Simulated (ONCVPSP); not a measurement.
**Es, ONCV: a sweep of the debl of the d channel**

Aim: generate and test one potential in full, then change the debl of the d channel and see what happens to hardness, ghosts and transferability.

Program: ONCVPSP 4.0.1. Reference atom: PW91, scalar-relativistic, spherical and spin-unpolarised. All values are calculated.

### 1 The atom and the settings

The settings as typed:

- element: einsteinium (Es, Z = 99)
- type: optimised norm-conserving Vanderbilt (ONCV)
- frozen core: [Xe] 4f14 5d10
- valence charge: 21
- reference configuration: 5f11 6s2 6p6 7s2
- partial waves: 6s+7s: rc 1.85 bohr, ncon 4, nbas 9, qcut 5.9 1/bohr, 2 projectors; 6p: rc 2.60 bohr, ncon 4, nbas 7, qcut 4.8 1/bohr, 3 projectors, debl 1.9 Ha; d scattering state at 0.13 Ha: rc 2.75 bohr, ncon 3, nbas 7, qcut 3.2 1/bohr, 2 projectors, debl 3.1 Ha; 5f: rc 1.20 bohr, ncon 3, nbas 7, qcut 14.1 1/bohr, 3 projectors, debl 2.6 Ha
- local potential: polynomial inside 0.75 bohr (lpopt 2, dvloc0 -1 Ha)
- core correction: Teter function, fcfact 3.5, rcfact 1.25

The nodes and maxima of the atom's own shells, from an earlier all-electron run, set the scale for the radii.

All-electron outer shells of the reference configuration (PW91, scalar-relativistic, ld1.x):

```
shell  level (eV)  outermost node (bohr)  outermost maximum (bohr)
   6s      -58.23                   0.67                      1.17
   6p      -24.58                   0.77                      1.43
   5f       -4.57                   0.38                      0.84
   7s       -4.05                   1.53                      3.21
   7p       -0.89                   2.02                      5.04
   6d       -0.67                   0.93                      2.44
```

### 2 Generation of the first potential

Input file Es.dat:

```
# ATOM AND REFERENCE CONFIGURATION
# atsym  z   nc   nv     iexc    psfile
  Es 99.00   13    4  -109134      upf
#
#   n    l    f
    1    0    2.00
    2    0    2.00
    2    1    6.00
    3    0    2.00
    3    1    6.00
    3    2   10.00
    4    0    2.00
    4    1    6.00
    4    2   10.00
    4    3   14.00
    5    0    2.00
    5    1    6.00
    5    2   10.00
    5    3   11.00
    6    0    2.00
    6    1    6.00
    7    0    2.00
#
# PSEUDOPOTENTIAL AND OPTIMIZATION
# lmax
    3
#
#   l,   rc,      ep,       ncon, nbas, qcut
    0    1.85    0.00    4    9    5.90
    1    2.60    0.00    4    7    4.80
    2    2.75    0.13    3    7    3.20
    3    1.20    0.00    3    7   14.10
#
# LOCAL POTENTIAL
# lloc, lpopt,  rc(5),   dvloc0
    4    2    0.75   -1.00
#
# VANDERBILT-KLEINMAN-BYLANDER PROJECTORs
# l, nproj, debl
    0    2    2.80
    1    3    1.90
    2    2    3.10
    3    3    2.60
#
# MODEL CORE CHARGE
# icmod, fcfact, rcfact
    3    3.50    1.25
#
# LOG DERIVATIVE ANALYSIS
# epsh1, epsh2, depsh
   -4.00    5.00    0.02
#
# OUTPUT GRID
# rlmax, drl
    6.00    0.01
#
# TEST CONFIGURATIONS
# ncnf
    4
# nvcnf
#   n    l    f
    4
    5    3   11.00
    6    0    2.00
    6    1    6.00
    7    0    1.00
#
    4
    5    3   11.00
    6    0    2.00
    6    1    6.00
    7    0    0.00
#
    4
    5    3   10.00
    6    0    2.00
    6    1    6.00
    7    0    0.00
#
    4
    5    3    9.00
    6    0    2.00
    6    1    6.00
    7    0    0.00
#
```

On the command line:

```bash
$ oncvpsp.x < Es.dat > Es.out
```

What the program wrote to Es.out (without the consistency checks and plot data):

```text
ONCVPSP  (Optimized Norm-Conservinng Vanderbilt PSeudopotential)
scalar-relativistic version 4.0.1

#   n    l    f        energy (Ha)
    1    0    2.00    -5.1223180E+03
    2    0    2.00    -9.8566604E+02
    2    1    6.00    -7.9390274E+02
    3    0    2.00    -2.5452374E+02
    3    1    6.00    -2.0225745E+02
    3    2   10.00    -1.6238201E+02
    4    0    2.00    -6.7508557E+01
    4    1    6.00    -5.0514339E+01
    4    2   10.00    -3.5327582E+01
    4    3   14.00    -1.9870076E+01
    5    0    2.00    -1.5427207E+01
    5    1    6.00    -1.0002712E+01
    5    2   10.00    -4.8333421E+00
    5    3   11.00    -1.6804200E-01
    6    0    2.00    -2.1398103E+00
    6    1    6.00    -9.0335320E-01
    7    0    2.00    -1.4896681E-01

Reference configufation results
  iterations    40
  all-electron total energy (Ha)   -3.38335455D+04

Begin loop to  construct optimized pseudo wave functions
and semi-local pseudopoentials for all angular momenta

Calculating optimized projector #   1

 for l=   0

    Fraction of norm inside rc  0.911729
    Optimizing pswf for qcut=   5.90 a_B^-1,  ecut=  17.38 Ha
    Residual kinetic energy error=  5.47D-05 Ha

    Energy error per electron        Cutoff
         Ha          eV             Ha
         0.01000     0.27211       11.08
         0.00100     0.02721       14.06
         0.00010     0.00272       16.99
         0.00001     0.00027       59.49

Calculating optimized projector #   2

 for l=   0

    Fraction of norm inside rc  0.040610
    Optimizing pswf for qcut=   5.90 a_B^-1,  ecut=  17.38 Ha
    Residual kinetic energy error=  2.14D-05 Ha

    Energy error per electron        Cutoff
         Ha          eV             Ha
         0.01000     0.27211        8.36
         0.00100     0.02721       12.65
         0.00010     0.00272       15.74
         0.00001     0.00027       21.77

   Wellstate for l =  1  n =  8
     eigenvalue =   0.9966
     asymptotic potential =   1.4966
     half-point radius =  5.0832

   Wellstate for l =  1  n =  9
     eigenvalue =   2.8966
     asymptotic potential =   3.3966
     half-point radius =  4.3754

Calculating optimized projector #   1

 for l=   1

    Fraction of norm inside rc  0.940007
    Optimizing pswf for qcut=   4.80 a_B^-1,  ecut=  11.53 Ha
    Residual kinetic energy error=  2.33D-07 Ha

    Energy error per electron        Cutoff
         Ha          eV             Ha
         0.01000     0.27211        4.97
         0.00100     0.02721        6.53
         0.00010     0.00272        7.90
         0.00001     0.00027        8.86

Calculating optimized projector #   2

 for l=   1

    Fraction of norm inside rc  0.180274
    Optimizing pswf for qcut=   4.80 a_B^-1,  ecut=  11.53 Ha
    Residual kinetic energy error=  3.45D-05 Ha

    Energy error per electron        Cutoff
         Ha          eV             Ha
         0.01000     0.27211        4.56
         0.00100     0.02721        6.09
         0.00010     0.00272        9.34
         0.00001     0.00027       21.64

Calculating optimized projector #   3

 for l=   1

    Fraction of norm inside rc  0.172036
    Optimizing pswf for qcut=   4.80 a_B^-1,  ecut=  11.53 Ha
    Residual kinetic energy error=  3.19D-04 Ha

    Energy error per electron        Cutoff
         Ha          eV             Ha
         0.01000     0.27211        5.79
         0.00100     0.02721        9.09
         0.00010     0.00272       18.81
         0.00001     0.00027       32.28

WARNING wellstate: moderately localized bound state found for n= 6 l=  2
WARNING scattering state with energy  0.05000000
WARNING will be used for the first projector

   Wellstate for l =  2  n =  7
     eigenvalue =   0.0500
     asymptotic potential =   0.5500
     half-point radius = 29.7993

   Wellstate for l =  2  n =  9
     eigenvalue =   3.1500
     asymptotic potential =   3.6500
     half-point radius =  4.7169

Calculating optimized projector #   1

 for l=   2

    Fraction of norm inside rc  0.087777
    Optimizing pswf for qcut=   3.20 a_B^-1,  ecut=   5.11 Ha
    Residual kinetic energy error=  2.67D-04 Ha

    Energy error per electron        Cutoff
         Ha          eV             Ha
         0.01000     0.27211        2.65
         0.00100     0.02721        4.27
         0.00010     0.00272        7.53
         0.00001     0.00027       24.25

Calculating optimized projector #   2

 for l=   2

    Fraction of norm inside rc  0.196315
    Optimizing pswf for qcut=   3.20 a_B^-1,  ecut=   5.11 Ha
    Residual kinetic energy error=  1.45D-01 Ha

    Energy error per electron        Cutoff
         Ha          eV             Ha
         0.01000     0.27211        6.73
         0.00100     0.02721       18.46
         0.00010     0.00272       32.76
         0.00001     0.00027       52.04

   Wellstate for l =  3  n =  7
     eigenvalue =   2.4320
     asymptotic potential =   2.9320
     half-point radius =  3.5858

   Wellstate for l =  3  n =  7
     eigenvalue =   5.0320
     asymptotic potential =   5.5320
     half-point radius =  2.4540

Calculating optimized projector #   1

 for l=   3

    Fraction of norm inside rc  0.631783
    Optimizing pswf for qcut=  14.11 a_B^-1,  ecut=  99.52 Ha
    Residual kinetic energy error=  6.67D-07 Ha

    Energy error per electron        Cutoff
         Ha          eV             Ha
         0.01000     0.27211       61.06
         0.00100     0.02721       73.40
         0.00010     0.00272       82.73
         0.00001     0.00027       90.36

Calculating optimized projector #   2

 for l=   3

    Fraction of norm inside rc  0.055270
    Optimizing pswf for qcut=  14.11 a_B^-1,  ecut=  99.52 Ha
    Residual kinetic energy error=  3.17D-07 Ha

    Energy error per electron        Cutoff
         Ha          eV             Ha
         0.01000     0.27211       53.94
         0.00100     0.02721       68.37
         0.00010     0.00272       79.86
         0.00001     0.00027       88.95

Calculating optimized projector #   3

 for l=   3

    Fraction of norm inside rc  0.077271
    Optimizing pswf for qcut=  14.11 a_B^-1,  ecut=  99.52 Ha
    Residual kinetic energy error=  2.46D-06 Ha

    Energy error per electron        Cutoff
         Ha          eV             Ha
         0.01000     0.27211       61.94
         0.00100     0.02721       75.98
         0.00010     0.00272       86.83
         0.00001     0.00027       94.84

Construct Vanderbilt / Kleinmman-Bylander projectors

B matrix Hermiticity error, ll=   0
   1   2    2.2544E-04

  Orthonormal projector coefficients  2.0804E+01  1.6323E+00

B matrix Hermiticity error, ll=   1
   1   2   -2.0902E-04
   1   3    4.1514E-04
   2   3    1.4296E-04

  Orthonormal projector coefficients  1.7955E+01  2.2347E+00  2.8736E-01

B matrix Hermiticity error, ll=   2
   1   2   -6.1823E-05

  Orthonormal projector coefficients -1.2505E+01  4.7593E+00

B matrix Hermiticity error, ll=   3
   1   2   -5.2231E-04
   1   3   -1.2531E-03
   2   3   -2.6446E-04

  Orthonormal projector coefficients -2.8255E+00 -1.0741E+00  6.2391E-01

Model core correction analysis
  based on d2Exc/dn_idn_j

d2excae - all-electron derivatives

   -1.500507D-02   -1.429518D-02   -1.052741D-02   -1.854113D-03
   -1.429506D-02   -2.106786D-02   -1.642783D-02   -1.160341D-03
   -1.052727D-02   -1.642777D-02   -1.900371D-02   -3.326044D-03
   -1.853673D-03   -1.160167D-03   -3.325129D-03   -2.638575D-02

d2excps - pseudofunction derivatives with no core correction

   -2.584725D-02   -2.132131D-02   -1.482710D-02   -2.347058D-03
   -2.132132D-02   -2.281496D-02   -1.791727D-02   -1.272303D-03
   -1.482706D-02   -1.791724D-02   -1.856933D-02   -3.484849D-03
   -2.346634D-03   -1.272067D-03   -3.483931D-03   -2.641007D-02

rms 2nd derivative error    4.042764E-03

rmatch, rhocmatch    0.9321   17.8021

Teter function model core charge with specified parameters

d2excps - pseudofunction derivatives with core correction

   -1.979721D-02   -1.783787D-02   -1.319563D-02   -2.074676D-03
   -1.783781D-02   -2.077634D-02   -1.675445D-02   -1.129662D-03
   -1.319554D-02   -1.675443D-02   -1.796012D-02   -3.407073D-03
   -2.074241D-03   -1.129485D-03   -3.406154D-03   -2.639838D-02

rms 2nd derivative error    1.996956E-03

Pseudoatom total energy -145.149279

Diagnostic tests using Vanderbilt-Kleinman-Bylander pseudopotentials
  1 or more projectors used as specified by nproj input data

   l    rcore       rmatch      e in        delta e   norm test  slope test

   0   1.8544260   1.9107304  -2.1398103   0.0000010   1.0001954   1.0001937
   0   1.8544260   1.9107304  -0.1489668   0.0000029   1.0000446   1.0000375

   1   2.6079209   2.6871030  -0.9033532   0.0000014   1.0000786   1.0000790
   1   2.6079209   2.6871030   0.9966468   0.0000128   1.0001672   1.0001672
   1   2.6079209   2.6871030   2.8966468   0.0000043   1.0002834   1.0002834

   2   2.7521762   2.8357383   0.0500000  -0.0000679   0.9999986   0.9999986
   2   2.7521762   2.8357383   3.1500000  -0.0000909   1.0000911   1.0000911

   3   1.2054658   1.2420664  -0.1680420  -0.0000390   1.0002731   1.0001654
   3   1.2054658   1.2420664   2.4319580  -0.0001034   1.0007033   1.0007033
   3   1.2054658   1.2420664   5.0319580   0.0000625   1.0008088   1.0008088

 Testing for bound ghosts
   n   l    E NL Schr. Eq   E Basis Diag.   E Cutoff

       0                      -12.606592    101.91  WARNING - GHOST(-)
   1   0       -2.139809       -2.139796    101.91
   2   0       -0.148964       -0.084839    101.91

       1                       -1.181760     44.78  WARNING - GHOST(-)
   2   1       -0.903352       -0.903307     44.78

       2                      -13.343176     34.04  WARNING - GHOST(-)
   3   2       -0.024788       -0.015370     34.04

   4   3       -0.168081       -0.160313    267.35

 Testing for highly-localized positive-energy ghosts
       l    <radius>/rc     E Basis Diag.   E Cutoff

Test configuration 0

   n   l     f        eae           eps        diff
   1   0  2.0000-5122.31799105
   2   0  2.0000 -985.66603812
   2   1  6.0000 -793.90273567
   3   0  2.0000 -254.52373672
   3   1  6.0000 -202.25744699
   3   2 10.0000 -162.38200550
   4   0  2.0000  -67.50855725
   4   1  6.0000  -50.51433935
   4   2 10.0000  -35.32758235
   4   3 14.0000  -19.87007575
   5   0  2.0000  -15.42720693
   5   1  6.0000  -10.00271194
   5   2 10.0000   -4.83334213
   5   3 11.0000   -0.16804200   -0.16808105   -3.90D-05
   6   0  2.0000   -2.13981030   -2.13980926    1.04D-06
   6   1  6.0000   -0.90335320   -0.90335183    1.37D-06
   7   0  2.0000   -0.14896681   -0.14896391    2.90D-06

    Total energies and differences
      AE_ref= -3.38335455D+04  AE_tst= -3.38335455D+04  dif=  0.00D+00
      PS_ref= -1.45149279D+02  PS_tst= -1.45149279D+02  dif= -1.42D-13
      PSP excitation error=  1.42D-13

Test configuration 1

   n   l     f        eae           eps        diff
   1   0  2.0000-5122.56603524
   2   0  2.0000 -985.91315047
   2   1  6.0000 -794.14985971
   3   0  2.0000 -254.77003683
   3   1  6.0000 -202.50374095
   3   2 10.0000 -162.62832037
   4   0  2.0000  -67.75497959
   4   1  6.0000  -50.76078135
   4   2 10.0000  -35.57401622
   4   3 14.0000  -20.11642349
   5   0  2.0000  -15.67374362
   5   1  6.0000  -10.24945716
   5   2 10.0000   -5.08046034
   5   3 11.0000   -0.41577446   -0.41587563   -1.01D-04
   6   0  2.0000   -2.38929280   -2.38919076    1.02D-04
   6   1  6.0000   -1.15230846   -1.15208348    2.25D-04
   7   0  1.0000   -0.34867720   -0.34866676    1.04D-05

    Total energies and differences
      AE_ref= -3.38335455D+04  AE_tst= -3.38332991D+04  dif=  2.46D-01
      PS_ref= -1.45149279D+02  PS_tst= -1.44902664D+02  dif=  2.47D-01
      PSP excitation error= -1.86D-04

Test configuration 2

   n   l     f        eae           eps        diff
   1   0  2.0000-5122.85379106
   2   0  2.0000 -986.19943469
   2   1  6.0000 -794.43615474
   3   0  2.0000 -255.05508115
   3   1  6.0000 -202.78877396
   3   2 10.0000 -162.91338533
   4   0  2.0000  -68.04019330
   4   1  6.0000  -51.04601862
   4   2 10.0000  -35.85923779
   4   3 14.0000  -20.40151611
   5   0  2.0000  -15.95906133
   5   1  6.0000  -10.53504930
   5   2 10.0000   -5.36652675
   5   3 11.0000   -0.70198145   -0.70212655   -1.45D-04
   6   0  2.0000   -2.67792965   -2.67762847    3.01D-04
   6   1  6.0000   -1.43833029   -1.43773329    5.97D-04

    Total energies and differences
      AE_ref= -3.38335455D+04  AE_tst= -3.38328386D+04  dif=  7.07D-01
      PS_ref= -1.45149279D+02  PS_tst= -1.44441927D+02  dif=  7.07D-01
      PSP excitation error= -4.90D-04

Test configuration 3

   n   l     f        eae           eps        diff
   1   0  2.0000-5123.43543475
   2   0  2.0000 -986.78999156
   2   1  6.0000 -795.02633273
   3   0  2.0000 -255.65484577
   3   1  6.0000 -203.38855786
   3   2 10.0000 -163.51292144
   4   0  2.0000  -68.63841199
   4   1  6.0000  -51.64385167
   4   2 10.0000  -36.45706947
   4   3 14.0000  -21.00036334
   5   0  2.0000  -16.55420590
   5   1  6.0000  -11.12647578
   5   2 10.0000   -5.95050280
   5   3 10.0000   -1.24738193   -1.24540239    1.98D-03
   6   0  2.0000   -3.20662023   -3.20662349   -3.26D-06
   6   1  6.0000   -1.92346865   -1.92545597   -1.99D-03

    Total energies and differences
      AE_ref= -3.38335455D+04  AE_tst= -3.38318676D+04  dif=  1.68D+00
      PS_ref= -1.45149279D+02  PS_tst= -1.43473430D+02  dif=  1.68D+00
      PSP excitation error=  2.08D-03

Test configuration 4

psatom: WARNING lschvkbb convergence error n,l,iter=   4   3   3
ea(ii),et,emin,emax -1.680811E-01 -1.848892E-01 -1.848892E-01 -1.848892E-01
run_config: WARNING for fully non-local PS atom, stg. 1
 WARNING no output for configuration 5
```

Wall time 9.1 s (1 thread, shared host).

The projector energies used in the d channel were 0.050, 3.150 Ha; the program set a typed value aside.

All-electron and pseudo partial waves u(r) = r·R(r), from the program's wave files:

| r (bohr) | 6p AE | 6p PS | 5f AE | 5f PS |
| --- | --- | --- | --- | --- |
| 0.138 | -0.0915 | 0.0212 | -0.3980 | 0.0083 |
| 0.275 | 0.2796 | 0.0827 | -0.4076 | 0.1040 |
| 0.413 | -0.2688 | 0.1806 | 0.1585 | 0.3677 |
| 0.550 | -0.4757 | 0.3029 | 0.6564 | 0.7088 |
| 0.688 | -0.2395 | 0.4370 | 0.9238 | 0.9557 |
| 0.825 | 0.1459 | 0.5663 | 1.0039 | 1.0297 |
| 0.963 | 0.4932 | 0.6805 | 0.9781 | 0.9873 |
| 1.100 | 0.7327 | 0.7691 | 0.9030 | 0.9036 |
| 1.238 | 0.8678 | 0.8280 | 0.8098 | 0.8096 |
| 1.375 | 0.9187 | 0.8546 | 0.7157 | 0.7155 |
| 1.513 | 0.9110 | 0.8511 | 0.6269 | 0.6268 |
| 1.650 | 0.8663 | 0.8217 | 0.5476 | 0.5475 |
| 1.788 | 0.7999 | 0.7720 | 0.4773 | 0.4771 |
| 1.925 | 0.7238 | 0.7090 | 0.4165 | 0.4164 |
| 2.062 | 0.6452 | 0.6387 | 0.3639 | 0.3638 |
| 2.200 | 0.5679 | 0.5658 | 0.3182 | 0.3181 |
| 2.338 | 0.4955 | 0.4950 | 0.2789 | 0.2788 |
| 2.475 | 0.4297 | 0.4297 | 0.2452 | 0.2452 |
| 2.613 | 0.3703 | 0.3702 | 0.2160 | 0.2159 |
| 2.750 | 0.3180 | 0.3180 | 0.1909 | 0.1909 |
| 2.888 | 0.2718 | 0.2718 | 0.1691 | 0.1690 |
| 3.025 | 0.2320 | 0.2320 | 0.1502 | 0.1502 |
| 3.162 | 0.1976 | 0.1975 | 0.1338 | 0.1338 |
| 3.300 | 0.1677 | 0.1677 | 0.1194 | 0.1193 |
| 3.438 | 0.1421 | 0.1421 | 0.1067 | 0.1067 |
| 3.575 | 0.1204 | 0.1204 | 0.0957 | 0.0956 |

Densities times 4π (e/bohr³); a dash where the program caps the true core:

| r (bohr) | pseudo valence | true core | model core |
| --- | --- | --- | --- |
| 0.138 | 0.8453 | – | 59.6 |
| 0.413 | 11.04 | – | 41.67 |
| 0.688 | 25.49 | 77.66 | 19.85 |
| 0.963 | 16.5 | 14.43 | 6.026 |
| 1.238 | 8.708 | 2.053 | 0.997 |
| 1.513 | 4.404 | 0.2797 | 0.05472 |
| 1.788 | 2.145 | 0.03865 | 0.000241 |
| 2.062 | 1.042 | 0.005503 | 0.0008207 |
| 2.338 | 0.5202 | 0.0007891 | 5.147e-07 |
| 2.613 | 0.2808 | 0.0001162 | 5.266e-05 |
| 2.888 | 0.1673 | 1.739e-05 | 2.842e-07 |
| 3.162 | 0.1091 | 2.639e-06 | 6.18e-06 |
| 3.438 | 0.07561 | 4e-07 | 2.613e-07 |

### 3 The configuration tests of the same run

1 test gave no usable energy difference (5f9 6s2 6p6 7s0).

The tests as a table, with energies relative to 5f11 6s2 6p6 7s2.

| valence configuration | charge | ΔE all-electron (eV) | error AE − PS (meV) |
| --- | --- | --- | --- |
| 5f11 6s2 6p6 7s1 | +1 | 6.706 | -5.1 |
| 5f11 6s2 6p6 7s0 | +2 | 19.235 | -13 |
| 5f10 6s2 6p6 7s0 | +3 | 45.659 | +57 |

### 4 Does it scatter like the atom?

Taken from the files of the generation run. The phase is arctan(r·R′/R) of the radial function R, unwrapped, with energies in Ha. A pole is an energy at which the radial function vanishes at the test radius. The pseudo phase is shifted by a multiple of π to meet the all-electron one at the reference energy. Levels narrower than the energy grid can be missing from the poles. Where the grid stepped over a known ghost or core level, its pole and its step of π were put in at the level's energy. The last column is the largest difference on the grid between −0.5 and +0.5 Ha.

| channel | radius (bohr) | reference (Ha) | poles AE | poles PS | window around the reference with phases within 0.05 rad (Ha) | largest difference near zero (rad) |
| --- | --- | --- | --- | --- | --- | --- |
| s | 1.88 | -0.15 | -1.57 | -1.57 | the whole range | 0.000 |
| p | 2.64 | -0.90 | -0.72, 2.98 | -1.18, -0.72, 2.98 | above -1.2 | 0.000 |
| d | 2.79 | 0.05 | 0.61, 4.02 | 0.61, 4.04 | below 1.8 | 0.002 |
| f | 1.22 | -0.17 | 2.06 | 2.05 | the whole range | 0.000 |

Phases (rad) along the scan:

| E (Ha) | d AE | d PS | f AE | f PS |
| --- | --- | --- | --- | --- |
| -3.98 | 1.423 | 1.423 | 1.092 | 1.092 |
| -3.50 | 1.411 | 1.412 | 1.026 | 1.026 |
| -3.02 | 1.397 | 1.397 | 0.931 | 0.931 |
| -2.54 | 1.377 | 1.377 | 0.785 | 0.785 |
| -2.06 | 1.349 | 1.349 | 0.544 | 0.544 |
| -1.58 | 1.305 | 1.306 | 0.141 | 0.141 |
| -1.10 | 1.224 | 1.224 | -0.398 | -0.398 |
| -0.62 | 0.999 | 1.000 | -0.848 | -0.848 |
| -0.14 | -0.409 | -0.409 | -1.125 | -1.125 |
| 0.34 | -1.429 | -1.429 | -1.293 | -1.293 |
| 0.82 | -1.652 | -1.650 | -1.403 | -1.403 |
| 1.30 | -1.862 | -1.855 | -1.481 | -1.481 |
| 1.78 | -2.696 | -2.648 | -1.541 | -1.541 |
| 2.26 | -4.262 | -4.255 | -1.591 | -1.591 |
| 2.74 | -4.530 | -4.529 | -1.635 | -1.635 |
| 3.22 | -4.626 | -4.626 | -1.676 | -1.676 |
| 3.70 | -4.683 | -4.682 | -1.717 | -1.717 |
| 4.18 | -4.727 | -4.725 | -1.759 | -1.759 |
| 4.66 | -4.771 | -4.766 | -1.806 | -1.806 |

### 5 Plane-wave cutoff and ghosts

From the same output: the cutoffs (Ha) at which the residual kinetic energy of the hardest occupied pseudo-wave falls to 1 and 0.1 mHa per electron are 73 Ha and 83 Ha.

The program's own ghost test: GHOST(-) flagged for s at -343.0 eV, p at -32.2 eV, d at -363.1 eV; no localised positive-energy state flagged.

Cutoff (Ha) at which the first wave of each channel reaches a given error (Ha per electron):

| error | s | p | d | f |
| --- | --- | --- | --- | --- |
| 1.0e-02 | 11.1 | 5.0 | 2.6 | 61.1 |
| 3.2e-03 | 12.7 | 5.8 | 3.5 | 67.4 |
| 1.0e-03 | 14.1 | 6.5 | 4.3 | 73.4 |
| 3.2e-04 | 15.6 | 7.2 | 5.2 | 78.2 |
| 1.0e-04 | 17.0 | 7.9 | 7.5 | 82.7 |
| 3.2e-05 | 23.3 | 8.4 | 17.5 | 86.9 |
| 1.0e-05 | 59.5 | 8.9 | 24.2 | 90.4 |

[end of part 1 of 3]
